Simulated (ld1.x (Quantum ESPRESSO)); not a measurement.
**Ge: generating and testing an RRKJ potential**

Aim: build the potential from the settings below, then test how well it stands in for the atom: other configurations, scattering, ghost states and the plane-wave cutoff that it needs.

Program: ld1.x (Quantum ESPRESSO) 7.5. Reference atom: PBE, scalar-relativistic, spherical and spin-unpolarised. All values are calculated.

## 1. Settings

The settings as typed:

- element: germanium (Ge, Z = 32)
- type: norm-conserving RRKJ (Kleinman–Bylander form)
- frozen core: [Ar] 3d10
- valence charge: 4
- reference configuration: 4s2 4p2
- partial waves: 4p (bound): rc 1.85 bohr; 4d channel at 0.15 Ry: rc 1.95 bohr; 4s (bound): rc 1.25 bohr
- local potential: the s channel
- core correction: Bessel-smoothed model core, default radius (core density twice the valence density)

## 2. Generating the potential

File Ge.in:

```
 &input
   title='Ge', zed=32., rel=1, dft='PBE', iswitch=3,
   config='[Ar] 3d10 4s2 4p2 4d-2',
   nld=3, rlderiv=2.15, eminld=-3.0, emaxld=5.0, deld=0.02
 /
 &inputp
   pseudotype=2, tm=.false., rho0=0.005, lloc=0,
   nlcc=.true., new_core_ps=.true.,
   file_pseudopw='Ge.UPF', file_wfcaegen='ae.wfc', file_wfcncgen='nc.wfc', file_beta='beta', file_chi='chi'
 /
3
4P  2  1   2.00   0.00  1.85  1.85  0.0
4D  3  2  -2.00   0.15  1.95  1.95  0.0
4S  1  0   2.00   0.00  1.25  1.25  0.0
 &test
   configts(1)='4s2 4p2'
 /
```

The run is started by

```
$ ld1.x < Ge.in > Ge.out
```

What the program wrote to Ge.out (without the banner and most projector matrices):

```text
     Program LD1 v.7.5
     --------------------------- All-electron run ----------------------------

     Ge
     scalar relativistic calculation

     atomic number is 32.00
     dft =PBE   lsd =0 sic =0 latt =0  beta=0.20 tr2=1.0E-14
     Exchange-correlation= PBE
                           (   1   4   3   4   0   0   0)
     mesh =1207 r(mesh) = 100.41023 a.u. xmin = -7.00 dx = 0.01250
     1 Ry =  13.60569312 eV, c = 137.03599908

     n l     nl                  e(Ry)          e(Ha)          e(eV)
     1 0     1S 1( 2.00)      -805.6314      -402.8157    -10961.1741
     2 0     2S 1( 2.00)      -100.8250       -50.4125     -1371.7939
     2 1     2P 1( 6.00)       -88.1036       -44.0518     -1198.7111
     3 0     3S 1( 2.00)       -12.3839        -6.1919      -168.4909
     3 1     3P 1( 6.00)        -8.4979        -4.2490      -115.6205
     3 2     3D 1(10.00)        -2.1543        -1.0772       -29.3109
     4 0     4S 1( 2.00)        -0.8622        -0.4311       -11.7311
     4 1     4P 1( 2.00)        -0.2863        -0.1431        -3.8953

     final scf error:  3.0E-15 reached in  36 iterations

     Etot =   -4197.669992 Ry,   -2098.834996 Ha,  -57112.209742 eV

     Ekin =    4273.695468 Ry,    2136.847734 Ha,   58146.589038 eV
     Encl =  -10116.689522 Ry,   -5058.344761 Ha, -137644.573051 eV
     Eh   =    1804.321722 Ry,     902.160861 Ha,   24549.047641 eV
     Exc  =    -158.997660 Ry,     -79.498830 Ha,   -2163.273369 eV

     normalization and overlap integrals

     s(1S/1S) =  1.000000  <r> =   0.0470  <r2> =    0.0030  r(max) =   0.0309
     s(2S/2S) =  1.000000  <r> =   0.2100  <r2> =    0.0520  r(max) =   0.1754
     s(2P/2P) =  1.000000  <r> =   0.1837  <r2> =    0.0414  r(max) =   0.1418
     s(3S/3S) =  1.000000  <r> =   0.6242  <r2> =    0.4495  r(max) =   0.5402
     s(3P/3P) =  1.000000  <r> =   0.6470  <r2> =    0.4929  r(max) =   0.5402
     s(3D/3D) =  1.000000  <r> =   0.7365  <r2> =    0.6969  r(max) =   0.5012
     s(4S/4S) =  1.000000  <r> =   2.1162  <r2> =    5.1841  r(max) =   1.7494
     s(4P/4P) =  1.000000  <r> =   2.8993  <r2> =   10.0650  r(max) =   2.2184

     ------------------------ End of All-electron run ------------------------

     --------------------- Generating NC pseudopotential ---------------------

      Generating local pot.: lloc=0, matching radius rcloc =   1.2500

      Computing core charge for nlcc:

       r > 1.38 : true rho core
      Core charge pseudized with two Bessel functions
      Integrated core pseudo-charge :   8.85

      Wfc   4P  rcut= 1.839  Estimated cut-off energy=       50.68 Ry
      This function has    0 nodes for 0 < r <    1.839

      Wfc   4D  rcut= 1.933  Estimated cut-off energy=       59.04 Ry
      This function has    0 nodes for 0 < r <    1.933

     ------------------- End of pseudopotential generation -------------------

     [... the all-electron block is printed once more ...]


     Computing logarithmic derivative in   2.15014
     Computing logarithmic derivative in   2.15014
     Computing the partial wave expansion
       no projector for channel:   0
     R is outside the sphere for l=    1 j= 0.00
     R is outside the sphere for l=    2 j= 0.00

     ---------------------- Testing the pseudopotential ----------------------

     Ge
     scalar relativistic calculation

     atomic number is 32.00   valence charge is  4.00
     dft =PBE   lsd =0 sic =0 latt =0  beta=0.20 tr2=1.0E-14
     mesh =1207 r(mesh) = 100.41023 xmin = -7.00 dx = 0.01250

     n l     nl             e AE (Ry)        e PS (Ry)    De AE-PS (Ry)
     1 0     4S   1( 2.00)       -0.86222       -0.86221       -0.00001
     2 1     4P   1( 2.00)       -0.28630       -0.28630        0.00000

     eps = 6.4E-15  iter = 14

     Etot =   -4197.669992 Ry,   -2098.834996 Ha,  -57112.209742 eV
     Etotps =   -22.617009 Ry,     -11.308505 Ha,    -307.720088 eV

     Ekin =       2.681413 Ry,       1.340706 Ha,      36.482480 eV
     Encl =     -13.634767 Ry,      -6.817384 Ha,    -185.510462 eV
     Ehrt =       5.818630 Ry,       2.909315 Ha,      79.166493 eV
     Ecxc =     -17.478279 Ry,      -8.739139 Ha,    -237.804095 eV
     (Ecc =     -14.914092 Ry,      -7.457046 Ha,    -202.916558 eV)
     Epseu=      -0.004006 Ry,      -0.002003 Ha,      -0.054504 eV

     ---------------------- End of pseudopotential test ----------------------
```

Wall time 1.1 s (1 thread of Neoverse-V2, shared host). (Generation and the later configuration tests together.)

Partial waves on a coarse radial grid (AE all-electron, PS pseudo):

| r (bohr) | 4s AE | 4s PS |
| --- | --- | --- |
| 0.098 | 0.1504 | 0.0599 |
| 0.195 | 0.1450 | 0.1131 |
| 0.292 | -0.1179 | 0.1553 |
| 0.390 | -0.3058 | 0.1844 |
| 0.488 | -0.3443 | 0.2017 |
| 0.585 | -0.2711 | 0.2130 |
| 0.682 | -0.1376 | 0.2266 |
| 0.780 | 0.0198 | 0.2511 |
| 0.878 | 0.1760 | 0.2942 |
| 0.975 | 0.3163 | 0.3600 |
| 1.072 | 0.4368 | 0.4456 |
| 1.170 | 0.5366 | 0.5370 |
| 1.268 | 0.6149 | 0.6149 |
| 1.365 | 0.6731 | 0.6731 |
| 1.463 | 0.7145 | 0.7145 |
| 1.560 | 0.7408 | 0.7408 |
| 1.658 | 0.7548 | 0.7548 |
| 1.755 | 0.7582 | 0.7582 |
| 1.852 | 0.7530 | 0.7530 |
| 1.950 | 0.7409 | 0.7409 |
| 2.047 | 0.7232 | 0.7232 |
| 2.145 | 0.7011 | 0.7011 |
| 2.242 | 0.6761 | 0.6761 |
| 2.340 | 0.6484 | 0.6484 |
| 2.438 | 0.6191 | 0.6191 |
| 2.535 | 0.5892 | 0.5892 |

## 3. Testing the new file in other configurations

File Ge.test.in:

```
 &input
   title='Ge', zed=32., rel=1, dft='PBE', iswitch=2,
   config='[Ar] 3d10 4s2 4p2 4d-2'
 /
 &test
   file_pseudo='Ge.UPF', nconf=8,
   configts(1)='4s2 4p2',
   configts(2)='4s2 4p1',
   configts(3)='4s2 4p0',
   configts(4)='4s1 4p0',
   configts(5)='4s1 4p3',
   configts(6)='4s2 4p1.5',
   configts(7)='4s0 4p4',
   configts(8)='4s2 4p2.3'
 /
```

The run is started by

```
$ ld1.x < Ge.test.in > Ge.test.out
```

Ge.test.out, the pseudopotential blocks:

```text
     ---------------------- Testing the pseudopotential ----------------------

     Ge
     scalar relativistic calculation

     atomic number is 32.00   valence charge is  4.00
     dft =PBE   lsd =0 sic =0 latt =0  beta=0.20 tr2=1.0E-14
     mesh =1207 r(mesh) = 100.41023 xmin = -7.00 dx = 0.01250

     n l     nl             e AE (Ry)        e PS (Ry)    De AE-PS (Ry)
     1 0     4S   1( 2.00)       -0.86222       -0.86221       -0.00001
     2 1     4P   1( 2.00)       -0.28630       -0.28630        0.00000

     eps = 7.2E-15  iter = 12

     Etot =   -4197.669992 Ry,   -2098.834996 Ha,  -57112.209742 eV
     Etotps =   -22.617010 Ry,     -11.308505 Ha,    -307.720091 eV

     Ekin =       2.681413 Ry,       1.340706 Ha,      36.482479 eV
     Encl =     -13.634768 Ry,      -6.817384 Ha,    -185.510466 eV
     Ehrt =       5.818630 Ry,       2.909315 Ha,      79.166496 eV
     Ecxc =     -17.478279 Ry,      -8.739139 Ha,    -237.804096 eV
     (Ecc =     -14.914092 Ry,      -7.457046 Ha,    -202.916558 eV)
     Epseu=      -0.004006 Ry,      -0.002003 Ha,      -0.054504 eV

     ---------------------- End of pseudopotential test ----------------------

     ---------------------- Testing the pseudopotential ----------------------

     Ge
     [...]
     n l     nl             e AE (Ry)        e PS (Ry)    De AE-PS (Ry)
     1 0     4S   1( 2.00)       -1.45956       -1.46118        0.00161
     2 1     4P   1( 1.00)       -0.82628       -0.82729        0.00101

     eps = 9.7E-15  iter =  9

     Etot =   -4197.122869 Ry,   -2098.561434 Ha,  -57104.765750 eV
     Etotps =   -22.069436 Ry,     -11.034718 Ha,    -300.269972 eV
     dEtot_ae =       0.547123 Ry
     dEtot_ps =       0.547574 Ry,   Delta E=      -0.000450 Ry

     [...]
     ---------------------- End of pseudopotential test ----------------------

     ---------------------- Testing the pseudopotential ----------------------

     Ge
     [...]
     n l     nl             e AE (Ry)        e PS (Ry)    De AE-PS (Ry)
     1 0     4S   1( 2.00)       -2.14976       -2.15589        0.00613  !
     2 1     4P   1( 0.00)       -1.45571       -1.45967        0.00396

     eps = 4.6E-15  iter =  7

     Etot =   -4195.988126 Ry,   -2097.994063 Ha,  -57089.326796 eV
     Etotps =   -20.932233 Ry,     -10.466117 Ha,    -284.797540 eV
     dEtot_ae =       1.681865 Ry
     dEtot_ps =       1.684776 Ry,   Delta E=      -0.002911 Ry

     [...]
     ---------------------- End of pseudopotential test ----------------------

     ---------------------- Testing the pseudopotential ----------------------

     Ge
     [...]
     n l     nl             e AE (Ry)        e PS (Ry)    De AE-PS (Ry)
     1 0     4S   1( 1.00)       -2.97339       -2.99776        0.02436  !
     2 1     4P   1( 0.00)       -2.20993       -2.22338        0.01345  !

     eps = 4.5E-17  iter =  7

     Etot =   -4193.431031 Ry,   -2096.715516 Ha,  -57054.535744 eV
     Etotps =   -18.360695 Ry,      -9.180348 Ha,    -249.809985 eV
     dEtot_ae =       4.238961 Ry
     dEtot_ps =       4.256314 Ry,   Delta E=      -0.017354 Ry

     [...]
     ---------------------- End of pseudopotential test ----------------------

     ---------------------- Testing the pseudopotential ----------------------

     Ge
     [...]
     n l     nl             e AE (Ry)        e PS (Ry)    De AE-PS (Ry)
     1 0     4S   1( 1.00)       -0.93246       -0.93569        0.00323
     2 1     4P   1( 3.00)       -0.33685       -0.33730        0.00045

     eps = 6.9E-16  iter =  9

     Etot =   -4197.084042 Ry,   -2098.542021 Ha,  -57104.237489 eV
     Etotps =   -22.029692 Ry,     -11.014846 Ha,    -299.729227 eV
     dEtot_ae =       0.585950 Ry
     dEtot_ps =       0.587318 Ry,   Delta E=      -0.001368 Ry

     [...]
     ---------------------- End of pseudopotential test ----------------------

     ---------------------- Testing the pseudopotential ----------------------

     Ge
     [...]
     n l     nl             e AE (Ry)        e PS (Ry)    De AE-PS (Ry)
     1 0     4S   1( 2.00)       -1.14653       -1.14704        0.00051
     2 1     4P   1( 1.50)       -0.54268       -0.54299        0.00031

     eps = 2.1E-15  iter = 12

     Etot =   -4197.464058 Ry,   -2098.732029 Ha,  -57109.407861 eV
     Etotps =   -22.410981 Ry,     -11.205490 Ha,    -304.916928 eV
     dEtot_ae =       0.205934 Ry
     dEtot_ps =       0.206029 Ry,   Delta E=      -0.000094 Ry

     [...]
     ---------------------- End of pseudopotential test ----------------------

     ---------------------- Testing the pseudopotential ----------------------

     Ge
     [...]
     n l     nl             e AE (Ry)        e PS (Ry)    De AE-PS (Ry)
     1 0     4S   1( 0.00)       -0.99555       -1.00341        0.00787  !
     2 1     4P   1( 4.00)       -0.38263       -0.38400        0.00137

     eps = 2.2E-15  iter = 10

     Etot =   -4196.479660 Ry,   -2098.239830 Ha,  -57096.014458 eV
     Etotps =   -21.420714 Ry,     -10.710357 Ha,    -291.443655 eV
     dEtot_ae =       1.190331 Ry
     dEtot_ps =       1.196296 Ry,   Delta E=      -0.005964 Ry

     [...]
     ---------------------- End of pseudopotential test ----------------------

     ---------------------- Testing the pseudopotential ----------------------

     Ge
     [...]
     n l     nl             e AE (Ry)        e PS (Ry)    De AE-PS (Ry)
     1 0     4S   1( 2.00)       -0.70960       -0.70949       -0.00011
     2 1     4P   1( 2.30)       -0.14906       -0.14900       -0.00006

     eps = 4.6E-15  iter = 16

     Etot =   -4197.734933 Ry,   -2098.867466 Ha,  -57113.093307 eV
     Etotps =   -22.681944 Ry,     -11.340972 Ha,    -308.603566 eV
     dEtot_ae =      -0.064941 Ry
     dEtot_ps =      -0.064934 Ry,   Delta E=      -0.000007 Ry

     [...]
     ---------------------- End of pseudopotential test ----------------------
```

Energies count from the reference configuration 4s2 4p2; the error is all-electron less pseudo.

```tsv
valence configuration	charge	ΔE all-electron (eV)	error AE − PS (meV)
4s2 4p1	+1	7.444	-6.1
4s2 4p0	+2	22.883	-40
4s1 4p0	+3	57.674	-236
4s1 4p3	0	7.972	-19
4s2 4p1.5	+0.5	2.802	-1.3
4s0 4p4	0	16.195	-81
4s2 4p2.3	-0.3	-0.884	-0.1
```

## 4. Scattering by logarithmic derivatives

Taken from the files of the generation run. The phase is arctan(r·u′/u) with u = r·R, unwrapped, with energies in Ry. A pole is an energy at which the radial function vanishes at the test radius. The pseudo phase is shifted by a multiple of π to meet the all-electron one at the reference energy. Levels narrower than the energy grid can be missing from the poles. The last column is the largest difference on the grid between −1 and +1 Ry.

| channel | radius (bohr) | reference (Ry) | poles AE | poles PS | window around the reference with phases within 0.05 rad (Ry) | largest difference near zero (rad) |
| --- | --- | --- | --- | --- | --- | --- |
| s | 2.15 | -0.86 | 1.31 | 1.17 | below 2.2 | 0.012 |
| p | 2.15 | -0.29 | 2.74 | 2.94 | below 4.8 | 0.007 |
| d | 2.15 | 0.15 | -2.08 | none | -1.7 to 1.2 | 0.012 |

Phases (rad) along the scan:

| E (Ry) | s AE | s PS | p AE | p PS |
| --- | --- | --- | --- | --- |
| -3.00 | 1.173 | 1.171 | 1.250 | 1.252 |
| -2.52 | 1.087 | 1.084 | 1.209 | 1.210 |
| -2.04 | 0.929 | 0.925 | 1.149 | 1.151 |
| -1.56 | 0.576 | 0.571 | 1.055 | 1.057 |
| -1.08 | -0.232 | -0.233 | 0.888 | 0.889 |
| -0.60 | -0.971 | -0.972 | 0.535 | 0.535 |
| -0.12 | -1.281 | -1.285 | -0.191 | -0.191 |
| 0.36 | -1.427 | -1.435 | -0.882 | -0.877 |
| 0.84 | -1.513 | -1.525 | -1.209 | -1.202 |
| 1.32 | -1.571 | -1.590 | -1.369 | -1.360 |
| 1.80 | -1.617 | -1.647 | -1.462 | -1.452 |
| 2.28 | -1.656 | -1.708 | -1.525 | -1.512 |
| 2.76 | -1.694 | -1.791 | -1.573 | -1.557 |
| 3.24 | -1.733 | -1.958 | -1.612 | -1.592 |
| 3.72 | -1.777 | -2.685 | -1.648 | -1.622 |
| 4.20 | -1.832 | -4.248 | -1.683 | -1.649 |
| 4.68 | -1.907 | -4.558 | -1.720 | -1.675 |

## 5. Plane-wave convergence, by spherical Bessel functions

This step uses the generator's waves and projectors in a separate script. Basis: spherical Bessel functions vanishing at 20 bohr, q² up to the cutoff; potential fixed at the reference.

All-electron valence levels (Ry): 4p -0.2863, 4s -0.8622. The lowest levels of each channel (Ry) by cutoff; the last column sums, over occupied levels, occupation times the distance from the level at 400 Ry. A positive value is a state of the box, at any cutoff.

| cutoff (Ry) | p #1 | p #2 | d #1 | s #1 | f #1 | Σ f·Δε (mRy) |
| --- | --- | --- | --- | --- | --- | --- |
| 8 | -5.3576 | -0.2504 | 0.0532 | -0.7649 | 0.1080 | 266.4 |
| 18 | -44.2197 | -0.2816 | 0.0525 | -0.7914 | 0.1080 | 151.1 |
| 40 | -119.1171 | -0.2863 | -8.8929 | -0.8524 | 0.1080 | 19.8 |
| 50 | -219.4119 | -0.2863 | -8.9945 | -0.8581 | 0.1080 | 8.3 |
| 60 | -270.3876 | -0.2863 | -9.1262 | -0.8582 | 0.1080 | 8.0 |
| 110 | -320.1751 | -0.2863 | -9.3595 | -0.8614 | 0.1080 | 1.6 |
| 140 | -330.1598 | -0.2863 | -9.3704 | -0.8618 | 0.1080 | 0.8 |
| 180 | -337.5064 | -0.2863 | -9.3753 | -0.8620 | 0.1080 | 0.4 |
| 400 | -343.8215 | -0.2863 | -9.3807 | -0.8622 | 0.1080 | 0.0 |

The sum stays within 10 mRy from 50 Ry and within 1 mRy from 140 Ry. The sum leaves out empty levels, which can need more. Ghost test: ghost states, bound below the all-electron valence or empty levels of the same l: p at -4677.9 eV, d at -127.6 eV.

## 6. What came out

| quantity | value |
| --- | --- |
| cutoffs for 10 and 1 mRy, occupied levels | 50 Ry and 140 Ry |
| bound ghosts | p at -4677.93 eV, d at -127.63 eV |
| largest test error (AE − PS) | -236 meV, for 4s1 4p0 |
| largest phase difference near zero energy, channels read | 0.012 rad |

What this shows: It has a bound ghost (p, d), a state that the atom doesn't have, and that rules the file out. By total energies transferability is poor: the largest error is 236 meV on 57.7 eV, for 4s1 4p0. That test lies far up in energy; among those under 40 eV, nearer to bonding, the largest error is 81 meV. By its cutoff, 50 Ry for the looser tolerance, it is of middling hardness. The tighter tolerance needs 140 Ry, and converged work needs a cutoff nearer that. The slowest level is 4s: taken alone it needs 100 Ry to come within 1 mRy, against 30 Ry for 4p. Near zero energy the phases of the channels with partial waves agree within 0.012 rad. All of this concerns the isolated atom, not yet a solid.
